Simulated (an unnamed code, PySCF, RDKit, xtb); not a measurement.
# Si2NH4F: a search for the lowest isomer, part 2 of 2

Given the formula Si2NH4F and nothing else, which arrangement of the atoms is the most stable in the gas at 298.15 K, and what are its properties?

xtb, the unnamed code and PySCF; isolated molecules. Earlier steps stand in the parts before.

## Step 12: Density, orbitals and dipole (PBE0/def2-TZVPD)

The input, input.yaml:

```yaml
crystal:
  periodic: [false, false, false]
  atoms:
    - {symbol: F, position_ang: [-3.290532, -1.750084, -1.052989]}
    - {symbol: N, position_ang: [-1.319698, -0.228355, -0.457558]}
    - {symbol: Si, position_ang: [-2.146595, -0.863267, -1.847576]}
    - {symbol: Si, position_ang: [0.072240, 0.848054, -0.422407]}
    - {symbol: H, position_ang: [-1.693969, -0.521740, 0.448852]}
    - {symbol: H, position_ang: [0.427842, 1.128952, -1.840053]}
    - {symbol: H, position_ang: [-0.248993, 2.123891, 0.279624]}
    - {symbol: H, position_ang: [1.229081, 0.212196, 0.271255]}
basis:
  gaussian: {orbitals: def2-TZVPD}
hamiltonian: {xc: pbe0}
output: {forces: true, orbitals: {seedname: orbitals}}
```

Started as:

```
$ dft run input.yaml --threads 2 --pin off --max-ram 4350MiB --events-out events.jsonl --progress --plain --runs-dir runs
```

The program printed, shortened:

```text
Warning: RAYON_NUM_THREADS=2 ignored (pool sized by the plan → 2); use --threads N
Functional definition: PBE0
  name "PBE0"
[...]
1172 factors; their error is unknown
[...]
mean field -20020.76818637 eV, -735.7496602852 hartree, gradient 1.6e-5 eV, S^2 0.000000; 0 other end points of the search recorded, 0 dependent functions left out
[...]
reference -20020.76822594 eV, -735.7496617391 hartree; 24, 24 occupied and 175, 175 virtual orbitals, 1172 factors
[...]
Atom 3 at     0.072240     0.848054    -0.422407 Å, force    -0.253524    -0.197572    -0.034730 eV/Å
Atom 4 at    -1.693969    -0.521740     0.448852 Å, force     0.131728     0.104176    -0.297130 eV/Å
Atom 5 at     0.427842     1.128952    -1.840053 Å, force    -0.033701    -0.025844     0.075981 eV/Å
Atom 6 at    -0.248993     2.123891     0.279624 Å, force     0.000444    -0.097871    -0.045775 eV/Å
Atom 7 at     1.229081     0.212196     0.271255 Å, force    -0.094255     0.025897    -0.044631 eV/Å
Dipole moment:     0.230325     0.177254     0.195362 e Å
```

Run time: 9.3 s. Hardware: 2 threads of Intel Xeon at 2.50GHz (Skylake/Cascade Lake), shared host.

## Step 13: Frequencies after a tight-binding relaxation (GFN2-xTB)

The input, start.xyz:

```xyz
8
c254a
F     -3.290532    -1.750084    -1.052989
N     -1.319698    -0.228355    -0.457558
Si    -2.146595    -0.863267    -1.847576
Si     0.072240     0.848054    -0.422407
H     -1.693969    -0.521740     0.448852
H      0.427842     1.128952    -1.840053
H     -0.248993     2.123891     0.279624
H      1.229081     0.212196     0.271255
```

Started as:

```
$ xtb start.xyz --gfn 2 --ohess tight
```

The program printed, shortened:

```text
[...]
         ::                     SUMMARY                     ::
         :::::::::::::::::::::::::::::::::::::::::::::::::::::
         :: total energy             -13.219571190405 Eh    ::
         :: gradient norm              0.000145409300 Eh/a0 ::
         :: HOMO-LUMO gap              3.503949701028 eV    ::
         ::.................................................::
         :: SCC energy               -13.304609641615 Eh    ::
         :: -> isotropic ES            0.040703421208 Eh    ::
         :: -> anisotropic ES         -0.000138811881 Eh    ::
         :: -> anisotropic XC         -0.003466035228 Eh    ::
         :: -> dispersion             -0.005123467160 Eh    ::
         :: repulsion energy           0.085038451210 Eh    ::
         :: add. restraining           0.000000000000 Eh    ::
         :: total charge               0.000000000000 e     ::
         :::::::::::::::::::::::::::::::::::::::::::::::::::::
[...]
          | TOTAL ENERGY              -13.219571190405 Eh   |
          | TOTAL ENTHALPY            -13.170274643033 Eh   |
          | TOTAL FREE ENERGY         -13.208550120641 Eh   |
          | GRADIENT NORM               0.000145456698 Eh/α |
[...]
```

## Step 14: Electronic excitations (TD-CAM-B3LYP/def2-SVPD)

An in-house driver calls PySCF's response routines at TD-CAM-B3LYP/def2-SVPD; it has no typed input.

The program printed:

```text
coarse grid: 7880 points
cycle   1  E = -735.5725187917  dE =  1.091e-02  |g| = 6.216e-01  |ddm| = 3.097e+00
cycle   2  E = -735.5189898189  dE =  5.353e-02  |g| = 8.686e-01  |ddm| = 1.174e+00
cycle   3  E = -735.6499230974  dE = -1.309e-01  |g| = 4.049e-02  |ddm| = 5.751e-01
cycle   4  E = -735.6501625756  dE = -2.395e-04  |g| = 2.837e-02  |ddm| = 8.445e-02
cycle   5  E = -735.6503164290  dE = -1.539e-04  |g| = 8.627e-03  |ddm| = 3.149e-02
cycle   6  E = -735.6503342738  dE = -1.784e-05  |g| = 6.890e-04  |ddm| = 1.129e-02
cycle   7  E = -735.6503345189  dE = -2.451e-07  |g| = 2.356e-04  |ddm| = 2.755e-03
final grid: 67936 points
cycle   8  E = -735.7390026996  dE = -5.058e-06  |g| = 2.303e-03  |ddm| = 1.567e-02
cycle   9  E = -735.7390016897  dE =  1.010e-06  |g| = 3.254e-03  |ddm| = 4.533e-03
cycle  10  E = -735.7390038121  dE = -2.122e-06  |g| = 8.546e-05  |ddm| = 2.307e-03
cycle  11  E = -735.7390038143  dE = -2.140e-09  |g| = 6.355e-05  |ddm| = 2.583e-04
cycle  12  E = -735.7390038150  dE = -7.153e-10  |g| = 2.045e-05  |ddm| = 6.506e-05
converged SCF energy = -735.7390038150

Static polarisability (au): isotropic 64.110, principal 55.603 57.780 78.947

Singlet excitations
state   eV       nm        f      main configurations
  1   5.1202    242.1   0.09474   H->L 0.98
  2   6.2953    196.9   0.03588   H-1->L 0.82, H->L+1 0.13
  3   6.8776    180.3   0.38315   H->L+1 0.61, H->L+3 0.13, H-1->L 0.11
  4   7.0852    175.0   0.00221   H-1->L+1 0.93
  5   7.3200    169.4   0.07828   H->L+2 0.41, H->L+3 0.29, H->L+1 0.21
  6   7.8565    157.8   0.02379   H-1->L+2 0.73, H-1->L+3 0.12
  7   7.8577    157.8   0.15974   H->L+3 0.48, H->L+2 0.22, H->L+6 0.16
  8   8.1458    152.2   0.00219   H-2->L 0.46, H->L+5 0.39

Triplet excitations (Tamm-Dancoff, eV): 3.0952 5.1557 5.2555
```

The roots found:

| excited state | energy (eV) | strength |
| --- | --- | --- |
| 1 | 5.120 | 0.0947 |
| 2 | 6.295 | 0.0359 |
| 3 | 6.878 | 0.3831 |
| 4 | 7.085 | 0.0022 |
| 5 | 7.320 | 0.0783 |
| 6 | 7.856 | 0.0238 |
| 7 | 7.858 | 0.1597 |
| 8 | 8.146 | 0.0022 |

## Step 15: NMR shieldings (GIAO PBE0/pcSseg-1)

An in-house driver calls PySCF's response routines at GIAO PBE0/pcSseg-1; it has no typed input.

The program printed:

```text
coarse grid: 7880 points
cycle   1  E = -735.5167113203  dE =  7.365e-02  |g| = 6.565e-01  |ddm| = 2.530e+00
cycle   2  E = -735.3884667206  dE =  1.282e-01  |g| = 1.087e+00  |ddm| = 1.021e+00
cycle   3  E = -735.5941933399  dE = -2.057e-01  |g| = 3.863e-02  |ddm| = 6.507e-01
cycle   4  E = -735.5944654709  dE = -2.721e-04  |g| = 1.578e-02  |ddm| = 4.740e-02
cycle   5  E = -735.5944926093  dE = -2.714e-05  |g| = 9.451e-03  |ddm| = 1.592e-02
cycle   6  E = -735.5945117170  dE = -1.911e-05  |g| = 1.201e-03  |ddm| = 6.964e-03
cycle   7  E = -735.5945120481  dE = -3.310e-07  |g| = 2.186e-04  |ddm| = 1.409e-03
final grid: 67936 points
cycle   8  E = -735.6185889645  dE = -9.109e-06  |g| = 4.989e-03  |ddm| = 9.436e-03
cycle   9  E = -735.6185791568  dE =  9.808e-06  |g| = 8.319e-03  |ddm| = 8.350e-03
cycle  10  E = -735.6185940925  dE = -1.494e-05  |g| = 5.104e-04  |ddm| = 5.479e-03
cycle  11  E = -735.6185941283  dE = -3.579e-08  |g| = 2.164e-04  |ddm| = 5.116e-04
cycle  12  E = -735.6185941350  dE = -6.674e-09  |g| = 4.611e-05  |ddm| = 1.235e-04
cycle  13  E = -735.6185941354  dE = -3.872e-10  |g| = 1.032e-05  |ddm| = 4.922e-05
converged SCF energy = -735.6185941354

GIAO shielding tensors (ppm)
atom      isotropic    diamagn.    paramagn.     s11        s22        s33       span
  0 F      174.629     472.037    -297.408    -71.966    291.436    304.416    376.382
  1 N      130.594     325.060    -194.466    -51.269    197.149    245.902    297.171
  2 Si     232.361     875.488    -643.127    -39.629    278.454    458.259    497.887
  3 Si     414.289     878.918    -464.629    365.606    417.284    459.976     94.371
  4 H       26.878      32.382      -5.504     22.664     24.200     33.771     11.107
  5 H       26.398      28.538      -2.140     23.787     25.536     29.871      6.084
  6 H       26.646      28.453      -1.807     23.003     25.002     31.934      8.931
  7 H       26.646      29.154      -2.508     23.002     25.002     31.935      8.933
```

Isotropic shieldings, averaged over atoms that the bond graph makes equivalent (absolute, not shifts):

| atoms | shielding (ppm) |
| --- | --- |
| F1 | 174.6 |
| N2 | 130.6 |
| Si3 | 232.4 |
| Si4 | 414.3 |
| H5 | 26.88 |
| H6, H7, H8 | 26.56 |

## Step 16: The cation at the same geometry (PBE0/def2-TZVPD)

The input, input.yaml:

```yaml
crystal:
  periodic: [false, false, false]
  atoms:
    - symbol: F
      position_ang: [-3.290532, -1.750084, -1.052989]
    - symbol: N
      position_ang: [-1.319698, -0.228355, -0.457558]
    - symbol: Si
      position_ang: [-2.146595, -0.863267, -1.847576]
    - symbol: Si
      position_ang: [0.072240, 0.848054, -0.422407]
    - symbol: H
      position_ang: [-1.693969, -0.521740, 0.448852]
    - symbol: H
      position_ang: [0.427842, 1.128952, -1.840053]
    - symbol: H
      position_ang: [-0.248993, 2.123891, 0.279624]
    - symbol: H
      position_ang: [1.229081, 0.212196, 0.271255]
basis:
  gaussian: {orbitals: def2-TZVPD}
total_charge: 1
magnetization: {spin_polarized: true, initial_magnetization: 1}
hamiltonian: {xc: {name: PBE0}}
```

Started as:

```
$ dft run input.yaml --threads 2 --pin off --max-ram 4350MiB --events-out events.jsonl --progress --plain --runs-dir runs
```

The program printed, shortened:

```text
Warning: RAYON_NUM_THREADS=2 ignored (pool sized by the plan → 2); use --threads N
[... 2 set-up lines as earlier in the session ...]
[...]
1172 factors; their error is unknown
[...]
mean field -20011.12200136 eV, -735.3951695245 hartree, gradient 1.5e-5 eV, S^2 0.756679; 3 other end points of the search recorded, 0 dependent functions left out
reference -20011.12204013 eV, -735.3951709492 hartree; 24, 23 occupied and 175, 176 virtual orbitals, 1172 factors
Total energy: -20011.12204013 eV, -735.3951709492 hartree
```

Run time: 35 s. Hardware: 2 threads of Intel Xeon at 2.50GHz (Skylake/Cascade Lake), shared host; peak memory 0.62 GiB.

Difference from the parent: 9.65 eV.

## Step 17: The anion at the same geometry (PBE0/def2-TZVPD)

The input, input.yaml:

```yaml
crystal:
  periodic: [false, false, false]
  atoms:
    - {symbol: F, position_ang: [-3.290532, -1.750084, -1.052989]}
    - {symbol: "N", position_ang: [-1.319698, -0.228355, -0.457558]}
    - {symbol: Si, position_ang: [-2.146595, -0.863267, -1.847576]}
    - {symbol: Si, position_ang: [0.072240, 0.848054, -0.422407]}
    - {symbol: H, position_ang: [-1.693969, -0.521740, 0.448852]}
    - {symbol: H, position_ang: [0.427842, 1.128952, -1.840053]}
    - {symbol: H, position_ang: [-0.248993, 2.123891, 0.279624]}
    - {symbol: H, position_ang: [1.229081, 0.212196, 0.271255]}
basis:
  gaussian:
    orbitals: def2-TZVPD
total_charge: -1
magnetization:
  spin_polarized: true
  initial_magnetization: 1
hamiltonian:
  xc: {name: PBE0}
scf:
  lower_state_search: off
```

Started as:

```
$ dft run input.yaml --threads 2 --pin off --max-ram 4350MiB --events-out events.jsonl --progress --plain --runs-dir runs
```

The program printed, shortened:

```text
Warning: RAYON_NUM_THREADS=2 ignored (pool sized by the plan → 2); use --threads N
[... 2 set-up lines as earlier in the session ...]
[...]
1172 factors; their error is unknown
[...]
mean field -20020.57954115 eV, -735.7427277012 hartree, gradient 6.7e-6 eV, S^2 0.760887; 0 other end points of the search recorded, 0 dependent functions left out
reference -20020.57958300 eV, -735.7427292389 hartree; 25, 24 occupied and 174, 175 virtual orbitals, 1172 factors
Total energy: -20020.57958300 eV, -735.7427292389 hartree
Checks for a lower state left out: stability, starts, cluster_reference, orbital_swaps, neighbouring_geometries, increment
```

Wall time 19 s (2 threads of Intel Xeon at 2.50GHz (Skylake/Cascade Lake), shared host); peak memory 0.56 GiB.

Parent less the species with the added electron: -0.19 eV. The extra electron isn't bound at this geometry, so the number measures the basis, not the molecule.

## Step 18: The triplet at the same geometry (PBE0/def2-TZVPD)

The input, input.yaml:

```yaml
crystal:
  periodic: [false, false, false]
  atoms:
    - symbol: F
      position_ang: [-3.290532, -1.750084, -1.052989]
    - symbol: N
      position_ang: [-1.319698, -0.228355, -0.457558]
    - symbol: Si
      position_ang: [-2.146595, -0.863267, -1.847576]
    - symbol: Si
      position_ang: [0.072240, 0.848054, -0.422407]
    - symbol: H
      position_ang: [-1.693969, -0.521740, 0.448852]
    - symbol: H
      position_ang: [0.427842, 1.128952, -1.840053]
    - symbol: H
      position_ang: [-0.248993, 2.123891, 0.279624]
    - symbol: H
      position_ang: [1.229081, 0.212196, 0.271255]
basis:
  gaussian:
    orbitals: def2-TZVPD
magnetization:
  spin_polarized: true
  initial_magnetization: 2
hamiltonian:
  xc: pbe0
```

Started as:

```
$ dft run input.yaml --threads 2 --pin off --max-ram 4350MiB --events-out events.jsonl --progress --plain --runs-dir runs
```

The program printed, shortened:

```text
Warning: RAYON_NUM_THREADS=2 ignored (pool sized by the plan → 2); use --threads N
[... 2 set-up lines as earlier in the session ...]
[...]
1172 factors; their error is unknown
[...]
mean field -20017.77213993 eV, -735.6395576091 hartree, gradient 4.5e-5 eV, S^2 2.002336; 0 other end points of the search recorded, 0 dependent functions left out
reference -20017.77217977 eV, -735.6395590734 hartree; 25, 23 occupied and 174, 176 virtual orbitals, 1172 factors
Total energy: -20017.77217977 eV, -735.6395590734 hartree
```

Wall time 19 s (2 threads of Intel Xeon at 2.50GHz (Skylake/Cascade Lake), shared host); peak memory 0.61 GiB.

It lies 3.00 eV above the singlet.

## Step 19: Stability of the closed-shell solution (PBE0/def2-SVP)

The input, job.py:

```python
from pyscf import gto, dft

mol = gto.M(
    atom=[
    ('F', (-3.290532, -1.750084, -1.052989)),
    ('N', (-1.319698, -0.228355, -0.457558)),
    ('Si', (-2.146595, -0.863267, -1.847576)),
    ('Si', (0.072240, 0.848054, -0.422407)),
    ('H', (-1.693969, -0.521740, 0.448852)),
    ('H', (0.427842, 1.128952, -1.840053)),
    ('H', (-0.248993, 2.123891, 0.279624)),
    ('H', (1.229081, 0.212196, 0.271255)),
],
    max_memory=3100,
    basis='def2-svp',
    verbose=3,
)

mf = dft.RKS(mol)
mf.xc = 'pbe0'
mf = mf.density_fit(auxbasis='def2-universal-jkfit')
mf.max_cycle = 100
mf.grids.level = 3
mf.kernel()
if not mf.converged:
    mf = mf.newton().run(mf.mo_coeff, mf.mo_occ)

e_final = mf.e_tot
print('Final energy', e_final)
mo_i, mo_e, stable_i, stable_e = mf.stability(internal=True, external=True, return_status=True)
print('stable: internal', stable_i, 'external', stable_e)
```

Started as:

```
$ OMP_NUM_THREADS=2 python job.py
```

The program printed:

```text
converged SCF energy = -735.346161766843
Final energy -735.3461617668431
<class 'pyscf.df.df_jk.DFRKS'> wavefunction is stable in the internal stability analysis
<class 'pyscf.df.df_jk.DFRKS'> wavefunction is stable in the real -> complex stability analysis
<class 'pyscf.df.df_jk.DFRKS'> wavefunction is stable in the RHF/RKS -> UHF/UKS stability analysis
stable: internal True external True
```

## Step 20: Results

The summary covers parts 1 to 2.

```
                                                        quantity                                                                     value
                                          lowest structure found                                                 F[Si]N[SiH3], singlet, Cs
                                                   next finalist                          F[SiH2]N[SiH], singlet, 7.7 kcal/mol higher in G
                       share at equilibrium, among the finalists                                                                   100.0 %
                                                          funnel  46 starts, 33 minima at GFN2-xTB, 11 screening runs, 6 relaxed, 3 ranked
harmonic wavenumbers, lowest and highest (B3LYP-D3(BJ)/def2-SVP)                                                         114 and 3512 cm⁻¹
                             rotational constants, same geometry                                             0.6309, 0.06355, 0.05892 cm⁻¹
                                 dipole moment (PBE0/def2-TZVPD)                                                                    1.68 D
                                   HOMO energy (PBE0/def2-TZVPD)                                                                  -7.45 eV
                                   LUMO energy (PBE0/def2-TZVPD)                                                                  -1.58 eV
                                 HOMO–LUMO gap (PBE0/def2-TZVPD)                                                                   5.88 eV
                      lowest excitation (TD-CAM-B3LYP/def2-SVPD)                                                       5.12 eV (f = 0.095)
             lowest triplet excitation, same level, Tamm-Dancoff                                                                   3.10 eV
                                      vertical ionisation energy                                                                   9.65 eV
                                      vertical electron affinity                        -0.19 eV (unbound: the value depends on the basis)
                                   vertical triplet less singlet                                                                  +3.00 eV
```

**Reading.** The search ends on `F[Si]N[SiH3]`. Among the finalists first place is clear (7.7 kcal/mol); structures outside the list aren't covered. HF/STO-3G, r2SCAN-D4/def2-SVP, B3LYP-D3(BJ)/def2-SVP, HF/def2-TZVP and MP2/def2-TZVP already put its bonding pattern lowest among the structures in one piece; GFN2-xTB favours the singlet F[SiH2]N=[SiH2]. 2 minima inside the window were never screened. Lowest found is not proven lowest: the search is finite, and each finalist counts with one conformer. Patterns outside the rules of the enumeration were met only by chance.
